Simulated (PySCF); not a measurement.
# C8H8S: a tour of settings, part 2 of 2

PySCF 2.14.0. Atoms count from 0. The steps go on from the part before.

**6. J couplings: revPBE/3-21G**

What the job is given:

```
{"job": {"kind": "j", "xc": "revPBE", "basis": "3-21G"}, "charge": 0, "multiplicity": 1}
S      2.698677    -0.625103    -0.831315
C      1.012214    -0.253037    -0.335391
C      0.340180     1.139545    -0.387761
C     -0.902117     0.502081    -1.043578
C     -1.510181     0.254321     0.353625
C     -0.263329     0.885520     1.009608
C      0.406738    -0.503344     1.065948
C     -0.835808    -1.133426     0.403705
C     -0.230650    -0.886330    -0.994087
H      3.261543     0.175589     0.071893
H      0.822446     2.054076    -0.710967
H     -1.428604     0.907022    -1.898783
H     -2.535012     0.461230     0.635039
H     -0.273745     1.602650     1.821476
H      0.942885    -0.912431     1.913548
H     -1.309085    -2.053798     0.722324
H     -0.203149    -1.602535    -1.805193
```

With the program's defaults for keys left out, this is: revPBE/3-21G indirect spin-spin coupling, non-relativistic, gas phase.

The log of the run:

```text
coarse grid: 15272 points
cycle   1  E = -703.7745085710  dE =  1.285e+00  |g| = 3.627e-01  |ddm| = 7.412e+00
cycle   2  E = -703.7485751554  dE =  2.593e-02  |g| = 4.858e-01  |ddm| = 1.595e+00
cycle   3  E = -703.8148053611  dE = -6.623e-02  |g| = 5.437e-02  |ddm| = 1.168e+00
cycle   4  E = -703.8155127169  dE = -7.074e-04  |g| = 2.468e-02  |ddm| = 2.035e-01
cycle   5  E = -703.8156948720  dE = -1.822e-04  |g| = 3.367e-03  |ddm| = 4.487e-02
cycle   6  E = -703.8156969604  dE = -2.088e-06  |g| = 2.136e-03  |ddm| = 9.292e-03
final grid: 144392 points
cycle   7  E = -703.8389318853  dE = -5.951e-05  |g| = 1.379e-02  |ddm| = 7.619e-02
cycle   8  E = -703.8388514458  dE =  8.044e-05  |g| = 2.159e-02  |ddm| = 7.097e-02
cycle   9  E = -703.8389842110  dE = -1.328e-04  |g| = 1.152e-03  |ddm| = 5.003e-02
cycle  10  E = -703.8389845197  dE = -3.086e-07  |g| = 5.683e-04  |ddm| = 3.970e-03
cycle  11  E = -703.8389846070  dE = -8.736e-08  |g| = 6.489e-05  |ddm| = 1.108e-03
cycle  12  E = -703.8389846081  dE = -1.134e-09  |g| = 1.949e-05  |ddm| = 1.375e-04
cycle  13  E = -703.8389846082  dE = -9.913e-11  |g| = 4.480e-06  |ddm| = 3.578e-05
converged SCF energy = -703.8389846082

Indirect spin-spin couplings (Hz)
  i      j    bonds     total        FC       PSO       DSO        SD
  0 S    9 H    1     14.493    10.740     3.605     0.148         -
  0 S   10 H    3      0.681     0.630     0.052    -0.001         -
  0 S   11 H    4      0.210     0.286    -0.008    -0.069         -
  0 S   12 H    5      0.461     0.538     0.025    -0.103         -
  0 S   14 H    3      0.682     0.629     0.054    -0.001         -
  0 S   15 H    4      0.204     0.281    -0.008    -0.069         -
  0 S   16 H    3      0.639     0.457     0.174     0.008         -
  1 C    9 H    2     -1.369    -1.658     0.028     0.261         -
  1 C   10 H    2     -4.638    -4.938     0.307    -0.007         -
  1 C   11 H    3      4.115     4.363     0.060    -0.308         -
  1 C   12 H    4     -0.211     0.094     0.164    -0.469         -
  1 C   13 H    3      4.273     4.515     0.065    -0.308         -
  1 C   14 H    2     -4.629    -4.928     0.306    -0.007         -
  1 C   15 H    3      4.113     4.361     0.060    -0.308         -
  1 C   16 H    2     -4.690    -4.991     0.303    -0.002         -
  2 C    9 H    3      1.754     1.581    -0.010     0.183         -
  2 C   10 H    1    102.532   100.980     0.226     1.326         -
  2 C   11 H    2     -3.970    -4.198     0.351    -0.123         -
  2 C   12 H    3      3.032     3.356     0.056    -0.380         -
  2 C   13 H    2     -3.815    -4.021     0.328    -0.123         -
  2 C   14 H    3      2.346     2.658     0.054    -0.366         -
  2 C   15 H    4     -1.075    -0.700     0.147    -0.522         -
  2 C   16 H    3      2.419     2.729     0.055    -0.364         -
  3 C    9 H    4     -0.554    -0.354     0.074    -0.274         -
  3 C   10 H    2     -4.047    -4.281     0.359    -0.125         -
  3 C   11 H    1    100.928    99.373     0.285     1.270         -
  3 C   12 H    2     -3.967    -4.191     0.373    -0.150         -
  3 C   13 H    3      3.060     3.389     0.061    -0.391         -
  3 C   14 H    4     -1.446    -1.079     0.156    -0.523         -
  3 C   15 H    3      2.984     3.312     0.062    -0.390         -
  3 C   16 H    2     -4.018    -4.243     0.352    -0.128         -
  4 C    9 H    5     -0.224    -0.043     0.093    -0.274         -
  4 C   10 H    3      2.607     2.928     0.062    -0.383         -
  4 C   11 H    2     -3.861    -4.078     0.372    -0.155         -
  4 C   12 H    1    100.167    98.626     0.284     1.257         -
  4 C   13 H    2     -3.908    -4.132     0.376    -0.153         -
  4 C   14 H    3      2.610     2.931     0.062    -0.383         -
  4 C   15 H    2     -3.863    -4.080     0.372    -0.155         -
  4 C   16 H    3      2.628     2.949     0.064    -0.385         -
  5 C    9 H    4     -0.375    -0.383    -0.046     0.054         -
  5 C   10 H    2     -3.963    -4.172     0.337    -0.128         -
  5 C   11 H    3      3.058     3.387     0.062    -0.391         -
  5 C   12 H    2     -3.983    -4.210     0.375    -0.148         -
  5 C   13 H    1    100.236    98.647     0.316     1.273         -
  5 C   14 H    2     -3.953    -4.162     0.337    -0.128         -
  5 C   15 H    3      3.050     3.379     0.062    -0.391         -
  5 C   16 H    4     -1.421    -1.058     0.160    -0.523         -
  6 C    9 H    3      1.925     1.745    -0.012     0.192         -
  6 C   10 H    3      2.355     2.667     0.054    -0.366         -
  6 C   11 H    4     -1.086    -0.712     0.147    -0.522         -
  6 C   12 H    3      3.032     3.356     0.056    -0.380         -
  6 C   13 H    2     -3.822    -4.028     0.328    -0.122         -
  6 C   14 H    1    102.505   100.951     0.227     1.327         -
  6 C   15 H    2     -3.973    -4.202     0.352    -0.123         -
  6 C   16 H    3      2.427     2.737     0.055    -0.365         -
  7 C    9 H    4     -0.545    -0.349     0.074    -0.270         -
  7 C   10 H    4     -1.445    -1.078     0.156    -0.523         -
  7 C   11 H    3      2.986     3.314     0.062    -0.390         -
  7 C   12 H    2     -3.967    -4.191     0.373    -0.149         -
  7 C   13 H    3      3.056     3.385     0.061    -0.390         -
  7 C   14 H    2     -4.048    -4.283     0.359    -0.125         -
  7 C   15 H    1    100.933    99.378     0.284     1.270         -
  7 C   16 H    2     -4.020    -4.244     0.352    -0.128         -
  8 C    9 H    3      8.070     8.318     0.123    -0.371         -
  8 C   10 H    3      2.365     2.675     0.054    -0.364         -
  8 C   11 H    2     -4.014    -4.235     0.343    -0.123         -
  8 C   12 H    3      3.032     3.358     0.056    -0.382         -
  8 C   13 H    4     -1.419    -1.047     0.149    -0.521         -
  8 C   14 H    3      2.357     2.667     0.054    -0.364         -
  8 C   15 H    2     -4.016    -4.236     0.344    -0.123         -
  8 C   16 H    1    102.403   100.861     0.216     1.325         -
  9 H   10 H    4      0.284    -0.233    -0.270     0.786         -
  9 H   11 H    5     -0.780    -0.016     0.432    -1.195         -
  9 H   12 H    6     -0.706    -0.043     0.506    -1.169         -
  9 H   13 H    5      0.192     0.119     0.050     0.022         -
  9 H   14 H    4      0.313    -0.238    -0.284     0.836         -
  9 H   15 H    5     -0.775    -0.022     0.428    -1.181         -
  9 H   16 H    4     -2.007    -0.609     0.418    -1.816         -
 10 H   11 H    3      4.159     4.388     0.215    -0.443         -
 10 H   12 H    4      0.237     1.189     0.667    -1.620         -
 10 H   13 H    3      4.098     4.338     0.213    -0.453         -
 10 H   14 H    4      0.619     1.563     0.668    -1.612         -
 10 H   15 H    5     -1.504    -0.284     0.894    -2.114         -
 10 H   16 H    4      0.607     1.546     0.666    -1.605         -
 11 H   12 H    3      3.642     3.950     0.235    -0.544         -
 11 H   13 H    4      0.507     1.486     0.672    -1.651         -
 11 H   14 H    5     -1.506    -0.286     0.894    -2.114         -
 11 H   15 H    4      0.530     1.505     0.673    -1.649         -
 11 H   16 H    3      4.152     4.385     0.219    -0.451         -
 12 H   13 H    3      3.688     3.990     0.230    -0.533         -
 12 H   14 H    4      0.237     1.190     0.667    -1.620         -
 12 H   15 H    3      3.648     3.955     0.234    -0.541         -
 12 H   16 H    4      0.252     1.208     0.674    -1.630         -
 13 H   14 H    3      4.099     4.338     0.213    -0.451         -
 13 H   15 H    4      0.506     1.484     0.672    -1.649         -
 13 H   16 H    5     -1.512    -0.292     0.897    -2.117         -
 14 H   15 H    3      4.160     4.389     0.215    -0.443         -
 14 H   16 H    4      0.609     1.548     0.666    -1.606         -
 15 H   16 H    3      4.145     4.380     0.220    -0.454         -
```

Wall time 19 s (1 thread of Intel Xeon Platinum 8488C, shared host); peak memory 0.5 GiB.

The basis is not made for couplings: without tight functions at the nuclei these values are rough.

Beyond four bonds or across contacts, the largest of 1 Hz or more: H13–H16 -1.5 Hz, H11–H14 -1.5 Hz, H10–H15 -1.5 Hz.

Couplings of 1 Hz or more over one to four bonds, nine at most for each number, with means over like pairs (isotopes 13C, 1H, 33S):

```csv
pair,bonds,J (Hz),Fermi contact (Hz),dihedral (°)
C2–H10,1,102.5,100.9,–
C3–H11,1,100.7,99.1,–
C4–H12,1,100.2,98.6,–
S0–H9,1,14.5,10.7,–
C1–H10,2,-4.7,-5.0,–
C3–H10,2,-4.0,-4.2,–
C3–H12,2,-4.0,-4.2,–
C2–H11,2,-3.9,-4.2,–
C4–H11,2,-3.9,-4.1,–
C1–H9,2,-1.4,-1.7,–
C1–H11,3,4.2,4.4,–
H10–H11,3,4.1,4.4,0
C2–H9,3,3.9,3.9,–
H11–H12,3,3.7,4.0,0
C3–H13,3,3.0,3.4,–
C2–H12,3,3.0,3.4,–
C4–H10,3,2.6,2.9,–
C2–H14,3,2.4,2.7,–
C3–H14,4,-1.4,-1.1,–
C2–H15,4,-1.2,-0.8,–
```

Means hide unlike values in this fixed geometry: C2–H9 from 1.8 to 8.1 Hz. They hold only if the pairs exchange fast.

The spin-dipole term was not solved, so all couplings lack that part.

The response was solved for the nuclei of H alone, so couplings that need other nuclei can be missing.

Quadrupole couplings from the field gradients of the same density:

```csv
atom,isotope,eQq/h (MHz),η
S0,33S,40.5,0.55
```

Joined with the shifts from before (PBE0/pcSseg-1, unscaled), the couplings predict the line list below for 400 MHz.

¹H NMR δ 3.95 (q, J = 3.7 Hz, 1H), 3.81 (qd, J = 4.0, 1.5 Hz, 3H), 3.63 (td, J = 4.1, 1.5 Hz, 3H), 1.90 (s, 1H).

**7. Run by run: NMR shifts**

Isotropic shieldings (ppm) of some atoms, chosen among heavy atoms and hydrogens apart, means over like atoms, with basis size and wall time:

```csv
run,C1,C2,C4,C3,H12,H9,S0,functions,time
PBE0/pcSseg-1,127.4,135.2,140.8,145.2,27.77,29.82,550,200,50 s
BP86/3-21G in methanol,146.0,154.7,160.5,163.4,28.82,31.08,648,101,18 s
```

**8. Summary of results**

What follows sums up all 2 parts.

| quantity | value |
| --- | --- |
| ¹³C shifts against TMS (PBE0/pcSseg-1, means over atoms taken as alike) | 59.6, 51.7, 46.2, 41.7 ppm |
| ¹H shifts against TMS (PBE0/pcSseg-1, means over atoms taken as alike) | 3.95, 3.81, 3.63, 1.90 ppm |
| ³³S shifts against CS2 (PBE0/pcSseg-1) | -46 ppm |
| lowest singlet (PBE0/def2-SVPD) | 5.35 eV (232 nm), f = 0.010 |
| brightest single state of those computed | state 2, 6.02 eV, f = 0.022 |
| lowest triplet | 4.96 eV |
| largest coupling of the table (revPBE/3-21G) | ¹J(C,H) C2–H10, 102.5 Hz (mean over like pairs) |
| range of the shielding of S0 | 550 to 648 ppm |
| property runs in this session | 5, of which 1 failed and 0 gave unsound results |

In words: Single values in the summary come from the first sound run of each kind (PBE0/pcSseg-1; PBE0/def2-SVPD; revPBE/3-21G), which need not be the best level. At PBE0/pcSseg-1: Shielding is most anisotropic at S0 (span 398 ppm, paramagnetic term -503 ppm). The first singlet state (HOMO→LUMO 0.93) lies at 5.35 eV and is weak; of the 6 states computed, the strongest absorption comes from state 2 at 6.02 eV. The lowest triplet lies 0.39 eV below the lowest singlet (triplets in Tamm-Dancoff, singlets in full TDDFT). The basis of revPBE/3-21G has no polarisation functions, so its couplings are far from converged. Of the pairs tabulated at revPBE/3-21G, C2–H10 (mean over like pairs) couples most strongly (102.5 Hz; Fermi contact 100.9 Hz). Couplings across rotatable bonds belong to this one conformer; where others are populated, the observed values are averages. Across the 2 runs the shielding of S0 moves most, between 550 (PBE0/pcSseg-1) and 648 ppm (BP86/3-21G in methanol). Couplings from bases without tight functions are rough.
